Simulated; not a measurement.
# One shape, several levels: singlet C2H3ClNSi+

We compute a comparison of 3 runs (HF/def2-SVP, PBE0/def2-SVP, RPA@PBE/def2-SVP) of singlet C2H3ClNSi+. 

Program for the calculation: unnamed code.

107 further runs of the same task are left out: 107 set aside as unsound or not needed.

**1. The molecule**

C2H3ClNSi+ has 8 atoms, charge +1, and is taken as a singlet. As SMILES of the parent species, `C[Si](Cl)C#N`. The shape is that of a PBE0-D4/def2-TZVP optimisation. That shape belongs to the parent species and isn't relaxed for this state.

Bond lengths: C1–Si2 1.857 Å, Si2–Cl3 2.045 Å, Si2–C4 1.842 Å, C4–N5 1.154 Å, C1–H6 1.093 Å, C1–H7 1.091 Å, C1–H8 1.092 Å. Angles: C1–Si2–Cl3 112.0°, C1–Si2–C4 109.8°, Cl3–Si2–C4 107.5°, Si2–C4–N5 174.6°, Si2–C1–H6 109.8°, Si2–C1–H7 110.5°, Si2–C1–H8 109.7°, H6–C1–H7 109.0°, H6–C1–H8 108.9°, H7–C1–H8 109.0°.

**2. The energy at HF/def2-SVP (run 1)**

input.yaml reads:

```yaml
crystal:
  periodic: [false, false, false]
  atoms:
    - {symbol: C, position_ang: [-0.710900, -0.544800, 0.782600]}
    - {symbol: Si, position_ang: [0.598800, 0.648200, 0.225400]}
    - {symbol: Cl, position_ang: [2.483200, -0.092800, 0.512800]}
    - {symbol: C, position_ang: [0.405700, 0.989300, -1.574400]}
    - {symbol: "N", position_ang: [0.241700, 1.298400, -2.674300]}
    - {symbol: H, position_ang: [-0.600600, -1.491500, 0.246800]}
    - {symbol: H, position_ang: [-0.626000, -0.731800, 1.854000]}
    - {symbol: H, position_ang: [-1.699700, -0.132000, 0.571400]}
basis:
  gaussian:
    orbitals: def2-SVP
total_charge: 1
hamiltonian:
  xc: hf
accuracy: high
output:
  orbitals: {seedname: orbitals}
```

Launch:

```sh
$ dft run input.yaml --threads 1 --pin off --max-ram 3480MiB --events-out events.jsonl --progress --plain --runs-dir runs
```

What it wrote:

```text
Warning: RAYON_NUM_THREADS=1 ignored (pool sized by the plan → 1); use --threads N
Functional definition: HF
  name "HF"
  exchange = exact_x
  correlation = 0
2037 factors; integrals over basis functions are off by at most 8.7e-9 eV
mean field evaluation 1: about -23933.4931 eV, gradient 4.3e1 eV
mean field evaluation 2: about -23933.5041 eV, gradient 4.3e1 eV
mean field evaluation 4: about -23938.5015 eV, gradient 5.8e0 eV
mean field evaluation 8: about -23938.6255 eV, gradient 1.7e-1 eV
mean field -23938.62583248 eV, -879.7282731603 hartree, gradient 2.1e-8 eV, S^2 0.000000; 0 other end points of the search recorded, 0 dependent functions left out
reference -23938.62583248 eV, -879.7282731603 hartree; 26, 26 occupied and 67, 67 virtual orbitals, 2037 factors
Total energy: -23938.62583248 eV, -879.7282731603 hartree
```

Run time: 1.8 s. Hardware: 1 thread of Intel Xeon 6975P-C (Granite Rapids), shared host; peak memory 0.29 GiB.

**3. The energy at PBE0/def2-SVP (run 2)**

molecule.yaml reads:

```yaml
basis:
  gaussian:
    orbitals: def2-SVP
crystal:
  periodic: [false, false, false]
  atoms:
    - {symbol: C, position_ang: [-0.710900, -0.544800, 0.782600]}
    - {symbol: Si, position_ang: [0.598800, 0.648200, 0.225400]}
    - {symbol: Cl, position_ang: [2.483200, -0.092800, 0.512800]}
    - {symbol: C, position_ang: [0.405700, 0.989300, -1.574400]}
    - {symbol: N, position_ang: [0.241700, 1.298400, -2.674300]}
    - {symbol: H, position_ang: [-0.600600, -1.491500, 0.246800]}
    - {symbol: H, position_ang: [-0.626000, -0.731800, 1.854000]}
    - {symbol: H, position_ang: [-1.699700, -0.132000, 0.571400]}
total_charge: 1
hamiltonian:
  xc: {name: PBE0}
output: {orbitals: {seedname: orbitals}}
accuracy: high
```

Launch:

```sh
$ dft run molecule.yaml --threads 1 --pin off --max-ram 3480MiB --events-out events.jsonl --progress --plain --runs-dir runs
```

What it wrote:

```text
Warning: RAYON_NUM_THREADS=1 ignored (pool sized by the plan → 1); use --threads N
Functional definition: PBE0
  name "PBE0"
  parameter a = 0.25
  parameter kappa = 0.804
  parameter beta = 0.06672455060314922
  exchange = (1 - a)*pbe_x(kappa = kappa, mu = beta*pi^2/3) + a*exact_x
  correlation = pbe_c(beta = beta)
2037 factors; integrals over basis functions are off by at most 8.7e-9 eV
mean field evaluation 1: about -23972.1236 eV, gradient 6.5e1 eV
mean field evaluation 2: about -23900.2655 eV, gradient 1.4e2 eV
mean field evaluation 4: about -23982.1591 eV, gradient 1.6e1 eV
mean field evaluation 8: about -23983.1212 eV, gradient 6.1e-1 eV
mean field evaluation 16: about -23983.3551 eV, gradient 6.7e-4 eV
mean field -23983.35508253 eV, -881.3720427810 hartree, gradient 3.0e-8 eV, S^2 0.000000; 0 other end points of the search recorded, 0 dependent functions left out
reference -23983.35508459 eV, -881.3720428569 hartree; 26, 26 occupied and 67, 67 virtual orbitals, 2037 factors
Total energy: -23983.35508459 eV, -881.3720428569 hartree
```

It took 4.8 s on 1 thread of Intel Xeon 6975P-C (Granite Rapids), shared host; peak memory 0.33 GiB.

**4. A single-point energy at RPA@PBE/def2-SVP (run 3)**

job.yaml reads:

```yaml
basis:
  gaussian:
    orbitals: def2-SVP
crystal:
  periodic: [false, false, false]
  atoms:
    - {symbol: C, position_ang: [-0.710900, -0.544800, 0.782600]}
    - {symbol: Si, position_ang: [0.598800, 0.648200, 0.225400]}
    - {symbol: Cl, position_ang: [2.483200, -0.092800, 0.512800]}
    - {symbol: C, position_ang: [0.405700, 0.989300, -1.574400]}
    - {symbol: N, position_ang: [0.241700, 1.298400, -2.674300]}
    - {symbol: H, position_ang: [-0.600600, -1.491500, 0.246800]}
    - {symbol: H, position_ang: [-0.626000, -0.731800, 1.854000]}
    - {symbol: H, position_ang: [-1.699700, -0.132000, 0.571400]}
total_charge: 1
hamiltonian:
  xc: {name: PBE}
correlation:
  method: rpa
  frozen_orbitals: {C: 1, Cl: 5, H: 0, "N": 1, Si: 5}
accuracy: high
```

Launch:

```sh
$ dft run job.yaml --threads 1 --pin off --max-ram 3480MiB --events-out events.jsonl --progress --plain --runs-dir runs
```

What it wrote:

```text
Warning: RAYON_NUM_THREADS=1 ignored (pool sized by the plan → 1); use --threads N
Functional definition: PBE
  name "PBE"
[... 2 set-up lines as earlier in the session ...]
  exchange = pbe_x(kappa = kappa, mu = beta*pi^2/3)
[... 1 set-up line as earlier in the session ...]
2037 factors; integrals over basis functions are off by at most 8.7e-9 eV
mean field evaluation 1: about -23965.2191 eV, gradient 7.9e1 eV
mean field evaluation 2: about -23965.2057 eV, gradient 7.9e1 eV
mean field evaluation 4: about -23961.5962 eV, gradient 8.9e1 eV
mean field evaluation 8: about -23981.6359 eV, gradient 1.7e0 eV
mean field evaluation 16: about -23981.6444 eV, gradient 5.4e-4 eV
mean field evaluation 32: about -23913.4386 eV, gradient 1.1e2 eV
mean field -23981.64438702 eV, -881.3091758805 hartree, gradient 1.7e-8 eV, S^2 0.000000; 1 other end points of the search recorded, 0 dependent functions left out
13 core orbitals not correlated: weight in the atoms' cores, before any rotation towards them, 1.000 or more for the frozen orbitals, at most 0.000 for the correlated occupied ones
reference -23937.29881668 eV, -879.6795062293 hartree; 13, 13 occupied and 67, 67 virtual orbitals, 2037 factors
Total energy: -23965.03850363 eV, -880.6989209219 hartree
```

It took 6.3 s on 1 thread of Intel Xeon 6975P-C (Granite Rapids), shared host; peak memory 0.36 GiB.

**5. All runs side by side**

```csv
run,level,frozen core orbitals,energy (Eh),HOMO energy (eV),LUMO energy (eV),HOMO–LUMO gap (eV),wall time
1,HF/def2-SVP,–,-879.728273,-18.44,-7.75,10.69,1.8 s
2,PBE0/def2-SVP,–,-881.372043,-15.28,-10.86,4.42,4.8 s
3,RPA@PBE/def2-SVP,13,-880.698921,–,–,–,6.3 s
```

**6. What came out**

```
                               quantity          value
                    run 3: total energy  -880.69892 Eh
run 3: RPA correlation energy (valence)    -1019.4 mEh
```

All runs together took 13 s, the longest 6.3 s.
